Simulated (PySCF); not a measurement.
# Ways to converge the SCF of F⁻

The same problem is solved with other solver options, one edit a run.

The runs use PySCF 2.14.0; method and basis as typed in the scripts.

1 further run of the same task is left out (it didn't finish).

## Step 1: The atom

F⁻: 1 atom, charge -1, spin multiplicity 1.

## Step 2: The run that the others are compared with

Contents of input.py:

```python
from pyscf import gto, scf, cc

mol = gto.M(
    atom='F 0 0 0',
    basis='6-311++g**',
    charge=-1,
    spin=0,
    verbose=3,
)
mf = scf.RHF(mol)
mf.kernel()
mycc = cc.CCSD(mf, frozen=1)
mycc.kernel()
e = mycc.eaccsd(nroots=8)[0]
print('roots (eV) =', (e*27.211386).round(3))
mf.dip_moment()
print('orbital energies (hartree):', mf.mo_energy[..., max(0, mol.nelec[1]-3):mol.nelec[0]+3].round(4))
```

Launch:

```bash
$ OMP_NUM_THREADS=1 python input.py
```

The log of this run is left out.

Base result: E(SCF) = -99.445656 Eh, E(CCSD) − E(SCF) = -0.22853 Eh, attachment roots 14.175, 15.579, 15.579, 15.579, 24.086 eV.

Positive EA roots mean that the added electron is unbound.

## Step 3: DIIS space 4

Variant 1 changes DIIS space: default → 4.

input.py: that of step 2 with these lines changed.

```diff
@@ -10,2 +10,3 @@
 mf = scf.RHF(mol)
+mf.diis_space = 4
 mf.kernel()
```

Launch:

```bash
$ OMP_NUM_THREADS=1 python input.py
```

Standard output:

```text
converged SCF energy = -99.4456557294203
E(CCSD) = -99.67418804519131  E_corr = -0.228532315771037
roots (eV) = [14.175 15.579 15.579 15.579 24.086 24.086 24.086 25.694]

WARN: System has nonzero charge -1; the dipole moment is origin-dependent.
Location of origin: [0. 0. 0.]

Dipole moment(X, Y, Z, Debye): -0.00000,  0.00000,  0.00000
orbital energies (hartree): [-0.1774 -0.1774 -0.1774  0.5382  0.5767  0.5767]
```

Wall time 1.9 s (1 thread of Arm Neoverse N1, shared host).

Outcome: E(SCF) = -99.445656 Eh (no change), E(CCSD) − E(SCF) = -0.22853 Eh, attachment roots 14.175, 15.579, 15.579, 15.579, 24.086 eV.

## Step 4: Point-group symmetry on

Variant 2 changes point-group symmetry: off → on.

input.py: that of step 2 with these lines changed.

```diff
@@ -7,2 +7,3 @@
     spin=0,
+    symmetry=True,
     verbose=3,
```

Launch:

```bash
$ OMP_NUM_THREADS=1 python input.py
```

Standard output:

```text
converged SCF energy = -99.4456557294201
E(CCSD) = -99.67418804947432  E_corr = -0.2285323200542128
roots (eV) = [14.175 15.579 15.579 15.579 24.086 24.086 24.086 26.447]

WARN: System has nonzero charge -1; the dipole moment is origin-dependent.
Location of origin: [0. 0. 0.]

Dipole moment(X, Y, Z, Debye):  0.00000,  0.00000,  0.00000
orbital energies (hartree): [-0.1774 -0.1774 -0.1774  0.5382  0.5767  0.5767]
```

It took 1.9 s on 1 thread of Arm Neoverse N1, shared host.

Outcome: E(SCF) = -99.445656 Eh (no change), E(CCSD) − E(SCF) = -0.22853 Eh, attachment roots 14.175, 15.579, 15.579, 15.579, 24.086 eV.

## Step 5: Damping 0.2

Variant 3 changes damping: none → 0.2.

input.py: that of step 2 with these lines changed.

```diff
@@ -10,2 +10,4 @@
 mf = scf.RHF(mol)
+mf.damp = 0.2
+mf.diis_start_cycle = 8
 mf.kernel()
```

Launch:

```bash
$ OMP_NUM_THREADS=1 python input.py
```

Standard output:

```text
converged SCF energy = -99.4456557294207
E(CCSD) = -99.67418804255375  E_corr = -0.2285323131330726
roots (eV) = [14.175 15.579 15.579 15.579 24.086 24.086 24.086 25.694]

WARN: System has nonzero charge -1; the dipole moment is origin-dependent.
Location of origin: [0. 0. 0.]

Dipole moment(X, Y, Z, Debye): -0.00000,  0.00000, -0.00000
orbital energies (hartree): [-0.1774 -0.1774 -0.1774  0.5382  0.5767  0.5767]
```

Run time: 1.8 s. Hardware: 1 thread of Arm Neoverse N1, shared host.

Outcome: E(SCF) = -99.445656 Eh (no change), E(CCSD) − E(SCF) = -0.22853 Eh, attachment roots 14.175, 15.579, 15.579, 15.579, 24.086 eV.

The script also starts DIIS later, which adds to the count of cycles.

## Step 6: Side by side

```csv
run,E(SCF) (hartree),from base (eV),gap (eV),after the SCF
base,-99.445656,0,19.47,"CCSD correlation -6.219 eV, core frozen, first root 14.18 eV"
DIIS space 4,-99.445656,0.0000,19.47,"CCSD correlation -6.219 eV, core frozen, first root 14.18 eV"
point-group symmetry on,-99.445656,0.0000,19.47,"CCSD correlation -6.219 eV, core frozen, first root 14.18 eV"
damping 0.2,-99.445656,0.0000,19.47,"CCSD correlation -6.219 eV, core frozen, first root 14.18 eV"
```

Wall time on 1 thread of Arm Neoverse N1, shared host, start-up included: base 2 s; DIIS space 4 1.9 s; point-group symmetry on 1.9 s; damping 0.2 1.8 s.

**Reading.** No change of the SCF energy comes from DIIS space 4 or point-group symmetry on or damping 0.2.
